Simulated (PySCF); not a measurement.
# C₃H₃F₃Ge: core binding energies at several levels of theory, part 3 of 4

PySCF 2.14.0. Atoms count from 0.

### Step 8. X-ray photoelectron lines: SCAN, X2C

The job: settings as JSON, then the geometry in Å.

```
{"job": {"kind": "xps", "basis": "pcX-1"}, "charge": 0, "multiplicity": 1}
F     -1.701603    -1.427919     1.027810
C     -0.847312    -0.582392     0.479923
C     -1.068971     0.708309     0.146668
F     -2.178549     1.403956     0.288852
Ge     0.752927     0.907172    -0.454303
F      0.960880     1.048633    -2.179628
C      0.564368    -0.968140     0.149531
H      1.753499     1.895208     0.148001
H      0.655005    -1.717125    -0.652084
H      1.161766    -1.279643     1.020159
```

Level: delta-SCF UKS SCAN, pcX-1 on the ionised atom, pcseg-1 elsewhere, spin-free X2C.

The program printed:

```text
ground state, core basis on atom 0 (F), 136 functions
  cycle   1  E = -2509.56066754  |g| = 8.02e-01
  cycle   2  E = -2509.24079484  |g| = 1.60e+00
  cycle   3  E = -2509.65995211  |g| = 2.16e-01
  cycle   4  E = -2509.66940488  |g| = 6.85e-02
  cycle   5  E = -2509.67046346  |g| = 1.57e-02
  cycle   6  E = -2509.67049713  |g| = 9.37e-03
  cycle   7  E = -2509.67051404  |g| = 1.64e-03
  cycle   8  E = -2509.67051713  |g| = 1.53e-03
  cycle   9  E = -2509.67051510  |g| = 2.41e-04
  E(ground) = -2509.79899496 Eh
hole in F 1s of atom 0
  cycle   1  E = -2483.28115062  |g| = 2.57e+00
  cycle   2  E = -2482.29994331  |g| = 2.50e+00
  cycle   3  E = -2483.56363860  |g| = 1.02e+00
  cycle   4  E = -2483.98491464  |g| = 6.26e-01
  cycle   5  E = -2484.15971798  |g| = 1.68e-01
  cycle   6  E = -2484.17077678  |g| = 7.87e-02
  cycle   7  E = -2484.17317089  |g| = 1.82e-02
  cycle   8  E = -2484.17328254  |g| = 8.01e-03
  cycle   9  E = -2484.17331009  |g| = 1.83e-03
  cycle  10  E = -2484.17331161  |g| = 7.07e-04
  cycle  11  E = -2484.17331148  |g| = 5.06e-04
  cycle  12  E = -2484.17331359  |g| = 3.89e-04
  E(ion) = -2484.30794867 Eh   <S^2> = 0.7571   hole on atom = 1.000   binding energy = 693.647 eV
ground state, core basis on atom 1 (C), 136 functions
  cycle   1  E = -2509.67490708  |g| = 3.14e-02
  cycle   2  E = -2509.67456617  |g| = 4.53e-02
  cycle   3  E = -2509.67500464  |g| = 1.49e-02
  cycle   4  E = -2509.67506264  |g| = 5.39e-03
  cycle   5  E = -2509.67506722  |g| = 9.59e-04
  cycle   6  E = -2509.67506830  |g| = 2.11e-04
  E(ground) = -2509.80104685 Eh
hole in C 1s of atom 1
  cycle   1  E = -2498.31328040  |g| = 1.51e+00
  cycle   2  E = -2494.37033458  |g| = 3.17e+00
  cycle   3  E = -2498.35041440  |g| = 1.16e+00
  cycle   4  E = -2498.79696267  |g| = 5.09e-01
  cycle   5  E = -2498.86135863  |g| = 2.63e-01
  cycle   6  E = -2498.88170731  |g| = 1.21e-01
  cycle   7  E = -2498.88807504  |g| = 2.36e-02
  cycle   8  E = -2498.88836937  |g| = 1.14e-02
  cycle   9  E = -2498.88844668  |g| = 5.95e-03
  cycle  10  E = -2498.88850210  |g| = 3.67e-03
  cycle  11  E = -2498.88853457  |g| = 2.12e-03
  cycle  12  E = -2498.88853738  |g| = 1.49e-03
  cycle  13  E = -2498.88854108  |g| = 3.25e-04
  E(ion) = -2499.01603472 Eh   <S^2> = 0.8126   hole on atom = 1.000   binding energy = 293.475 eV
ground state, core basis on atom 2 (C), 136 functions
  cycle   1  E = -2509.67418639  |g| = 4.55e-02
  cycle   2  E = -2509.67289675  |g| = 8.33e-02
  cycle   3  E = -2509.67454476  |g| = 1.46e-02
  cycle   4  E = -2509.67459168  |g| = 6.88e-03
  cycle   5  E = -2509.67460059  |g| = 1.21e-03
  cycle   6  E = -2509.67459798  |g| = 4.39e-04
  E(ground) = -2509.80058277 Eh
hole in C 1s of atom 2
  cycle   1  E = -2498.33192619  |g| = 1.51e+00
  cycle   2  E = -2494.79318366  |g| = 3.01e+00
  cycle   3  E = -2498.49124943  |g| = 1.04e+00
  cycle   4  E = -2498.82335898  |g| = 5.10e-01
  cycle   5  E = -2498.90159971  |g| = 1.82e-01
  cycle   6  E = -2498.91000343  |g| = 1.03e-01
  cycle   7  E = -2498.91422096  |g| = 2.06e-02
  cycle   8  E = -2498.91442873  |g| = 1.06e-02
  cycle   9  E = -2498.91450090  |g| = 4.30e-03
  cycle  10  E = -2498.91452511  |g| = 3.72e-03
  cycle  11  E = -2498.91453785  |g| = 1.75e-03
  cycle  12  E = -2498.91453907  |g| = 5.49e-04
  cycle  13  E = -2498.91454085  |g| = 2.77e-04
  E(ion) = -2499.04187908 Eh   <S^2> = 0.7966   hole on atom = 1.000   binding energy = 292.759 eV
ground state, core basis on atom 3 (F), 136 functions
  cycle   1  E = -2509.67023159  |g| = 4.33e-02
  cycle   2  E = -2509.66949950  |g| = 6.09e-02
  cycle   3  E = -2509.67040167  |g| = 1.89e-02
  cycle   4  E = -2509.67046592  |g| = 1.11e-02
  cycle   5  E = -2509.67049474  |g| = 1.61e-03
  cycle   6  E = -2509.67049667  |g| = 5.29e-04
  cycle   7  E = -2509.67049494  |g| = 1.31e-04
  E(ground) = -2509.79893521 Eh
hole in F 1s of atom 3
  cycle   1  E = -2483.28806105  |g| = 2.57e+00
  cycle   2  E = -2482.27146445  |g| = 2.50e+00
  cycle   3  E = -2483.48763649  |g| = 1.06e+00
  cycle   4  E = -2483.99914197  |g| = 5.92e-01
  cycle   5  E = -2484.16591391  |g| = 1.43e-01
  cycle   6  E = -2484.17239788  |g| = 9.06e-02
  cycle   7  E = -2484.17549366  |g| = 2.27e-02
  cycle   8  E = -2484.17568949  |g| = 7.18e-03
  cycle   9  E = -2484.17571192  |g| = 2.46e-03
  cycle  10  E = -2484.17571331  |g| = 5.24e-04
  cycle  11  E = -2484.17571539  |g| = 3.14e-04
  E(ion) = -2484.30978300 Eh   <S^2> = 0.7569   hole on atom = 1.000   binding energy = 693.595 eV
ground state, core basis on atom 5 (F), 136 functions
  cycle   1  E = -2509.67110011  |g| = 4.65e-02
  cycle   2  E = -2509.67080466  |g| = 5.42e-02
  cycle   3  E = -2509.67117345  |g| = 1.85e-02
  cycle   4  E = -2509.67122123  |g| = 5.60e-03
  cycle   5  E = -2509.67122952  |g| = 8.71e-04
  cycle   6  E = -2509.67122815  |g| = 5.29e-04
  cycle   7  E = -2509.67122706  |g| = 8.79e-05
  E(ground) = -2509.80035135 Eh
hole in F 1s of atom 5
  cycle   1  E = -2483.35137610  |g| = 2.58e+00
  cycle   2  E = -2482.80007562  |g| = 2.27e+00
  cycle   3  E = -2483.96702948  |g| = 7.01e-01
  cycle   4  E = -2484.11881605  |g| = 4.73e-01
  cycle   5  E = -2484.24221812  |g| = 1.08e-01
  cycle   6  E = -2484.24403559  |g| = 9.25e-02
  cycle   7  E = -2484.24818897  |g| = 1.16e-02
  cycle   8  E = -2484.24825262  |g| = 5.57e-03
  cycle   9  E = -2484.24826362  |g| = 2.13e-03
  cycle  10  E = -2484.24826544  |g| = 5.88e-04
  cycle  11  E = -2484.24826701  |g| = 3.31e-04
  E(ion) = -2484.38535760 Eh   <S^2> = 0.7568   hole on atom = 1.000   binding energy = 691.577 eV
ground state, core basis on atom 6 (C), 136 functions
  cycle   1  E = -2509.67329765  |g| = 4.79e-02
  cycle   2  E = -2509.67253647  |g| = 7.76e-02
  cycle   3  E = -2509.67367828  |g| = 1.09e-02
  cycle   4  E = -2509.67369718  |g| = 6.15e-03
  cycle   5  E = -2509.67370847  |g| = 2.04e-03
  cycle   6  E = -2509.67370918  |g| = 4.76e-04
  E(ground) = -2509.79982396 Eh
hole in C 1s of atom 6
  cycle   1  E = -2498.39238954  |g| = 1.51e+00
  cycle   2  E = -2497.43807526  |g| = 1.98e+00
  cycle   3  E = -2498.83653889  |g| = 5.53e-01
  cycle   4  E = -2498.89178795  |g| = 4.21e-01
  cycle   5  E = -2498.96324081  |g| = 9.76e-02
  cycle   6  E = -2498.96634074  |g| = 5.01e-02
  cycle   7  E = -2498.96725119  |g| = 1.06e-02
  cycle   8  E = -2498.96729490  |g| = 5.34e-03
  cycle   9  E = -2498.96731240  |g| = 2.53e-03
  cycle  10  E = -2498.96731525  |g| = 1.32e-03
  cycle  11  E = -2498.96731723  |g| = 7.19e-04
  cycle  12  E = -2498.96731648  |g| = 4.95e-04
  E(ion) = -2499.09375348 Eh   <S^2> = 0.7696   hole on atom = 1.000   binding energy = 291.327 eV
```

Wall time 39 s (1 thread of Arm Neoverse V1, shared host); peak memory 0.42 GiB.

Binding energies by hole, beside the orbital energy of the ground state; the difference holds orbital relaxation and, for a density functional, its self-interaction error:

| hole | stands for | environment | ΔSCF (eV) | −ε (eV) | ⟨S²⟩ |
| --- | --- | --- | --- | --- | --- |
| F1s on F0 | F0 | vinylic fluorine | 693.65 | 667.6 | 0.757 |
| C1s on C1 | C1 | fully substituted alkene carbon bonded to F | 293.48 | 276.8 | 0.813 |
| C1s on C2 | C2 | fully substituted alkene carbon bonded to F | 292.76 | 276.3 | 0.797 |
| F1s on F3 | F3 | vinylic fluorine | 693.60 | 667.4 | 0.757 |
| F1s on F5 | F5 | fluorine bonded to Ge | 691.58 | 665.7 | 0.757 |
| C1s on C6 | C6 | allylic sp3 CH2 bonded to Ge | 291.33 | 274.6 | 0.770 |

### Step 9. X-ray photoelectron lines: SCAN, X2C

Same as in step 8 but for these lines:

```diff
@@ -1,2 +1,2 @@
-{"job": {"kind": "xps", "basis": "pcX-1"}, "charge": 0, "multiplicity": 1}
+{"job": {"kind": "xps", "basis": "def2-TZVP"}, "charge": 0, "multiplicity": 1}
 F     -1.701603    -1.427919     1.027810
```

With the program's defaults for keys left out, this is: delta-SCF UKS SCAN, def2-TZVP on the ionised atom, pcseg-1 elsewhere, spin-free X2C.

The program printed:

```text
ground state, core basis on atom 0 (F), 143 functions
  cycle   1  E = -2509.62224889  |g| = 7.97e-01
  cycle   2  E = -2509.29708026  |g| = 1.61e+00
  cycle   3  E = -2509.72232594  |g| = 2.11e-01
  cycle   4  E = -2509.73147801  |g| = 6.90e-02
  cycle   5  E = -2509.73255051  |g| = 1.64e-02
  cycle   6  E = -2509.73258173  |g| = 1.01e-02
  cycle   7  E = -2509.73260256  |g| = 1.98e-03
  cycle   8  E = -2509.73260561  |g| = 1.71e-03
  cycle   9  E = -2509.73260454  |g| = 2.15e-04
  E(ground) = -2509.86106027 Eh
hole in F 1s of atom 0
  cycle   1  E = -2483.33506821  |g| = 2.46e+00
  cycle   2  E = -2482.39261531  |g| = 2.29e+00
  cycle   3  E = -2483.56566646  |g| = 1.05e+00
  cycle   4  E = -2484.05679979  |g| = 5.78e-01
  cycle   5  E = -2484.19941435  |g| = 1.75e-01
  cycle   6  E = -2484.21192741  |g| = 7.69e-02
  cycle   7  E = -2484.21422434  |g| = 1.71e-02
  cycle   8  E = -2484.21431448  |g| = 8.28e-03
  cycle   9  E = -2484.21434395  |g| = 1.76e-03
  cycle  10  E = -2484.21434504  |g| = 5.75e-04
  cycle  11  E = -2484.21434545  |g| = 3.68e-04
  E(ion) = -2484.34944334 Eh   <S^2> = 0.7567   hole on atom = 1.000   binding energy = 694.206 eV
ground state, core basis on atom 1 (C), 143 functions
  cycle   1  E = -2509.70067954  |g| = 9.82e-02
  cycle   2  E = -2509.69662707  |g| = 1.82e-01
  cycle   3  E = -2509.70212534  |g| = 1.35e-02
  cycle   4  E = -2509.70216857  |g| = 5.82e-03
  cycle   5  E = -2509.70217430  |g| = 1.50e-03
  cycle   6  E = -2509.70217318  |g| = 6.97e-04
  cycle   7  E = -2509.70217700  |g| = 1.44e-04
  E(ground) = -2509.82866959 Eh
hole in C 1s of atom 1
  cycle   1  E = -2498.34098861  |g| = 1.48e+00
  cycle   2  E = -2494.37950107  |g| = 3.05e+00
  cycle   3  E = -2498.35115286  |g| = 1.17e+00
  cycle   4  E = -2498.81425162  |g| = 4.98e-01
  cycle   5  E = -2498.87308401  |g| = 2.77e-01
  cycle   6  E = -2498.89517480  |g| = 1.22e-01
  cycle   7  E = -2498.90182691  |g| = 2.26e-02
  cycle   8  E = -2498.90208624  |g| = 1.25e-02
  cycle   9  E = -2498.90218551  |g| = 6.17e-03
  cycle  10  E = -2498.90224257  |g| = 3.93e-03
  cycle  11  E = -2498.90228098  |g| = 2.78e-03
  cycle  12  E = -2498.90229197  |g| = 1.36e-03
  cycle  13  E = -2498.90229287  |g| = 3.63e-04
  E(ion) = -2499.02971364 Eh   <S^2> = 0.8125   hole on atom = 1.000   binding energy = 293.855 eV
ground state, core basis on atom 2 (C), 143 functions
  cycle   1  E = -2509.70246528  |g| = 2.59e-02
  cycle   2  E = -2509.70214216  |g| = 4.69e-02
  cycle   3  E = -2509.70258686  |g| = 8.13e-03
  cycle   4  E = -2509.70260488  |g| = 4.04e-03
  cycle   5  E = -2509.70261349  |g| = 8.09e-04
  cycle   6  E = -2509.70260554  |g| = 3.34e-04
  E(ground) = -2509.82910424 Eh
hole in C 1s of atom 2
  cycle   1  E = -2498.36093505  |g| = 1.48e+00
  cycle   2  E = -2494.82764909  |g| = 2.86e+00
  cycle   3  E = -2498.46404138  |g| = 1.08e+00
  cycle   4  E = -2498.83988731  |g| = 4.99e-01
  cycle   5  E = -2498.91238722  |g| = 2.08e-01
  cycle   6  E = -2498.92300608  |g| = 1.14e-01
  cycle   7  E = -2498.92829429  |g| = 1.99e-02
  cycle   8  E = -2498.92849091  |g| = 1.07e-02
  cycle   9  E = -2498.92857805  |g| = 4.63e-03
  cycle  10  E = -2498.92860501  |g| = 3.99e-03
  cycle  11  E = -2498.92862277  |g| = 1.96e-03
  cycle  12  E = -2498.92862563  |g| = 5.86e-04
  cycle  13  E = -2498.92862483  |g| = 2.76e-04
  E(ion) = -2499.05615660 Eh   <S^2> = 0.7963   hole on atom = 1.000   binding energy = 293.147 eV
ground state, core basis on atom 3 (F), 143 functions
  cycle   1  E = -2509.73240571  |g| = 6.55e-02
  cycle   2  E = -2509.73013746  |g| = 1.24e-01
  cycle   3  E = -2509.73291901  |g| = 1.70e-02
  cycle   4  E = -2509.73297569  |g| = 1.02e-02
  cycle   5  E = -2509.73299910  |g| = 1.07e-03
  cycle   6  E = -2509.73299903  |g| = 5.52e-04
  cycle   7  E = -2509.73299810  |g| = 9.85e-05
  E(ground) = -2509.86127627 Eh
hole in F 1s of atom 3
  cycle   1  E = -2483.34209296  |g| = 2.46e+00
  cycle   2  E = -2482.36522555  |g| = 2.28e+00
  cycle   3  E = -2483.48175685  |g| = 1.10e+00
  cycle   4  E = -2484.07044923  |g| = 5.45e-01
  cycle   5  E = -2484.20601657  |g| = 1.52e-01
  cycle   6  E = -2484.21398829  |g| = 8.83e-02
  cycle   7  E = -2484.21691507  |g| = 2.21e-02
  cycle   8  E = -2484.21709831  |g| = 7.47e-03
  cycle   9  E = -2484.21712092  |g| = 2.51e-03
  cycle  10  E = -2484.21712615  |g| = 4.89e-04
  E(ion) = -2484.35143072 Eh   <S^2> = 0.7566   hole on atom = 1.000   binding energy = 694.158 eV
ground state, core basis on atom 5 (F), 143 functions
  cycle   1  E = -2509.72897068  |g| = 1.05e-01
  cycle   2  E = -2509.72497901  |g| = 1.86e-01
  cycle   3  E = -2509.73035679  |g| = 1.98e-02
  cycle   4  E = -2509.73041436  |g| = 1.08e-02
  cycle   5  E = -2509.73043683  |g| = 2.59e-03
  cycle   6  E = -2509.73043886  |g| = 7.64e-04
  cycle   7  E = -2509.73044028  |g| = 1.84e-04
  E(ground) = -2509.85925882 Eh
hole in F 1s of atom 5
  cycle   1  E = -2483.40050132  |g| = 2.46e+00
  cycle   2  E = -2482.89044321  |g| = 2.03e+00
  cycle   3  E = -2483.97369808  |g| = 7.41e-01
  cycle   4  E = -2484.19471582  |g| = 4.07e-01
  cycle   5  E = -2484.27826776  |g| = 1.25e-01
  cycle   6  E = -2484.28207351  |g| = 8.88e-02
  cycle   7  E = -2484.28596787  |g| = 1.10e-02
  cycle   8  E = -2484.28602103  |g| = 5.83e-03
  cycle   9  E = -2484.28603504  |g| = 2.08e-03
  cycle  10  E = -2484.28604041  |g| = 5.91e-04
  cycle  11  E = -2484.28603886  |g| = 3.15e-04
  E(ion) = -2484.42337440 Eh   <S^2> = 0.7566   hole on atom = 1.000   binding energy = 692.146 eV
ground state, core basis on atom 6 (C), 143 functions
  cycle   1  E = -2509.69404846  |g| = 9.30e-02
  cycle   2  E = -2509.68996463  |g| = 1.81e-01
  cycle   3  E = -2509.69540107  |g| = 8.92e-03
  cycle   4  E = -2509.69541561  |g| = 3.89e-03
  cycle   5  E = -2509.69541657  |g| = 1.27e-03
  cycle   6  E = -2509.69541911  |g| = 6.19e-04
  cycle   7  E = -2509.69542084  |g| = 1.93e-04
  E(ground) = -2509.82211071 Eh
hole in C 1s of atom 6
  cycle   1  E = -2498.41268275  |g| = 1.48e+00
  cycle   2  E = -2497.48214209  |g| = 1.85e+00
  cycle   3  E = -2498.81107023  |g| = 6.03e-01
  cycle   4  E = -2498.90324131  |g| = 4.03e-01
  cycle   5  E = -2498.96917866  |g| = 1.00e-01
  cycle   6  E = -2498.97263433  |g| = 5.01e-02
  cycle   7  E = -2498.97356004  |g| = 1.15e-02
  cycle   8  E = -2498.97361655  |g| = 5.07e-03
  cycle   9  E = -2498.97362964  |g| = 2.66e-03
  cycle  10  E = -2498.97363473  |g| = 1.40e-03
  cycle  11  E = -2498.97363779  |g| = 7.07e-04
  cycle  12  E = -2498.97363609  |g| = 5.38e-04
  cycle  13  E = -2498.97363769  |g| = 2.54e-04
  E(ion) = -2499.10029832 Eh   <S^2> = 0.7686   hole on atom = 1.000   binding energy = 291.755 eV
```

Run time: 40 s. Hardware: 1 thread of Arm Neoverse V1, shared host; peak memory 0.44 GiB.

The holes in one table. −ε is the ground-state orbital energy:

```
     hole  stands for                                  environment  ΔSCF (eV)  −ε (eV)   ⟨S²⟩
F1s on F0          F0                             vinylic fluorine     694.21    668.0  0.757
C1s on C1          C1  fully substituted alkene carbon bonded to F     293.85    276.8  0.812
C1s on C2          C2  fully substituted alkene carbon bonded to F     293.15    276.2  0.796
F1s on F3          F3                             vinylic fluorine     694.16    667.8  0.757
F1s on F5          F5                        fluorine bonded to Ge     692.15    666.1  0.757
C1s on C6          C6                 allylic sp3 CH2 bonded to Ge     291.76    274.6  0.769
```

(Continued in part 4 of 4.)
